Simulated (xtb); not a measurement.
# GFN2-xTB run of Si3NH8 (SMILES [SiH3][N][SiH2][SiH3])

We compute an optimisation with harmonic vibrations of Si3NH8. 

The results are computed with xtb 6.7.1.

6 further runs of the same task are left out: 6 set aside as unsound or not needed.

## (1) The system as given

Si3NH8 has 12 atoms, charge 0, and is taken as a doublet. As SMILES, `[SiH3][N][SiH2][SiH3]`. Geometry: relaxed at GFN2-xTB. This is one conformer, not always the lowest. The run starts from this shape.

Bond lengths: Si1–N2 1.701 Å, N2–Si3 1.643 Å, Si3–Si4 2.391 Å, Si1–H5 1.471 Å, Si1–H6 1.472 Å, Si1–H7 1.467 Å, Si3–H8 1.473 Å, Si3–H9 1.466 Å, Si4–H10 1.455 Å, Si4–H11 1.459 Å, Si4–H12 1.464 Å. Some angles: Si1–N2–Si3 149.6°, N2–Si3–Si4 97.7°, N2–Si1–H5 114.0°, N2–Si1–H6 108.6°, N2–Si1–H7 106.0°, N2–Si3–H8 124.9°, N2–Si3–H9 112.3°, Si4–Si3–H8 104.8°, Si4–Si3–H9 105.3°, Si3–Si4–H10 112.9°.

## (2) An optimisation with harmonic vibrations at GFN2-xTB

The input, input.xyz:

```xyz
12

Si     0.32338     2.27001     0.08575
N     -0.45765     0.86869    -0.48010
Si    -1.25374    -0.53462    -0.16798
Si     0.65980    -1.95730     0.01074
H     -0.16426     2.74051     1.39143
H      1.76370     1.98863     0.20296
H      0.09540     3.29910    -0.93397
H     -2.03809    -0.80586     1.04932
H     -1.99367    -1.02636    -1.33443
H      1.66823    -1.68110    -1.00083
H      1.22930    -1.83726     1.34910
H      0.16760    -3.32444    -0.17198
```

Launch:

```sh
xtb input.xyz --ohess vtight -u 1 > run.log 2> xtb.err
```

Output:

```text
* xtb version 6.7.1
[...]
          :  # basis functions                  42          :
[...]
          :  # electrons                        25          :
[...]
          :  Hamiltonian                  GFN2-xTB          :
[...]
          :  net charge                          0          :
          :  unpaired electrons                  1          :
[...]
   *** convergence criteria satisfied after 15 iterations ***
[...]
   *** GEOMETRY OPTIMIZATION CONVERGED AFTER 44 ITERATIONS ***
[...]
   *** convergence criteria satisfied after 3 iterations ***
[...]
         ::                     SUMMARY                     ::
         :::::::::::::::::::::::::::::::::::::::::::::::::::::
         :: total energy             -12.165424273659 Eh    ::
         :: gradient norm              0.000066307026 Eh/a0 ::
         :: HOMO-LUMO gap              3.485961349420 eV    ::
         ::.................................................::
         :: SCC energy               -12.290192019155 Eh    ::
         :: -> isotropic ES            0.043328250695 Eh    ::
         :: -> anisotropic ES          0.010633550930 Eh    ::
         :: -> anisotropic XC          0.004342787934 Eh    ::
         :: -> dispersion             -0.008835516694 Eh    ::
         :: repulsion energy           0.124767745496 Eh    ::
         :: add. restraining           0.000000000000 Eh    ::
         :: total charge              -0.000000000000 e     ::
         :::::::::::::::::::::::::::::::::::::::::::::::::::::
[...]
        13        1.0000           -0.3343103              -9.0970 (HOMO)
        14                         -0.2062033              -5.6111 (LUMO)
[...]
     #   Z          covCN         q      C6AA      α(0)
     1  14 Si       3.612     0.462    98.863    19.088
     2   7 N        1.643    -0.433    31.976     8.339
     3  14 Si       3.607     0.399   100.526    19.251
     4  14 Si       3.668     0.420    99.369    19.103
     5   1 H        0.916    -0.138     7.092     4.165
     6   1 H        0.916    -0.127     6.610     4.021
     7   1 H        0.917    -0.111     5.973     3.822
     8   1 H        0.916    -0.110     5.911     3.803
     9   1 H        0.918    -0.105     5.759     3.753
    10   1 H        0.920    -0.076     4.781     3.420
    11   1 H        0.920    -0.085     5.053     3.516
    12   1 H        0.918    -0.098     5.490     3.664
[...]
molecular dipole:
                 x           y           z       tot (Debye)
 q only:        0.213      -1.028       0.194
   full:        0.020      -1.105       0.406       2.992
molecular quadrupole (traceless):
[...]
          | TOTAL ENERGY              -12.165424273645 Eh   |
          | TOTAL ENTHALPY            -12.088134319795 Eh   |
          | TOTAL FREE ENERGY         -12.132924140173 Eh   |
          | GRADIENT NORM               0.000066282265 Eh/α |
[...]
```

Standard error:

```text
normal termination of xtb
```

It also wrote xtbopt.xyz:

```text
12
 energy: -12.165424273659 gnorm: 0.000066307026 xtb: 6.7.1
Si           0.27961201695646        2.26185457098282       -0.06128657085856
N           -0.51392862530678        0.82739905564799       -0.51715995882768
Si          -1.25849994992802       -0.57124033182636       -0.07895049533022
Si           0.70586573508263       -1.92414051923355        0.09423363113560
H           -0.00455277881522        2.69875343142042        1.31472431900761
H            1.72948445164679        2.04440103047382       -0.18984596642794
H           -0.16202378359242        3.28907489882841       -1.01024111474609
H           -1.97505011450317       -0.78158026943579        1.19078135030144
H           -2.04121453005807       -1.15265599508840       -1.17331294647350
H            1.53655540537205       -1.83959098277948       -1.09793143666698
H            1.46543767193590       -1.54868129167594        1.28143669449411
H            0.23831450124562       -3.30359359729645        0.24756249439263
```

Wall time 0.77 s (1 thread of Intel Xeon Platinum 8488C (Sapphire Rapids), shared host).

## (3) Outcome

At GFN2-xTB:

```
                      quantity          value
       total energy at the end   -12.16542 Eh
                 dipole moment         2.99 D
   HOMO energy (partly filled)       -9.10 eV
                   LUMO energy       -5.61 eV
             dispersion energy  -23.20 kJ/mol
mean polarisability (D4 model)     95.9 bohr³
    lowest harmonic wavenumber        31 cm⁻¹
   highest harmonic wavenumber      2330 cm⁻¹
             zero-point energy   175.5 kJ/mol
```

**Reading.** At the final geometry: Bond lengths: Si1–N2 1.702 Å, N2–Si3 1.644 Å, Si3–Si4 2.391 Å, Si1–H5 1.471 Å, Si1–H6 1.472 Å, Si1–H7 1.467 Å, Si3–H8 1.473 Å, Si3–H9 1.466 Å, Si4–H10 1.455 Å, Si4–H11 1.459 Å, Si4–H12 1.465 Å. Some angles: Si1–N2–Si3 149.0°, N2–Si3–Si4 97.4°, N2–Si1–H5 114.3°, N2–Si1–H6 108.1°, N2–Si1–H7 106.1°, N2–Si3–H8 124.9°, N2–Si3–H9 112.4°, Si4–Si3–H8 104.9°, Si4–Si3–H9 105.6°, Si3–Si4–H10 112.1°. All 30 modes are real, so the shape is a minimum at this level. Mulliken charges run from -0.43 on N2 to +0.46 on Si1.
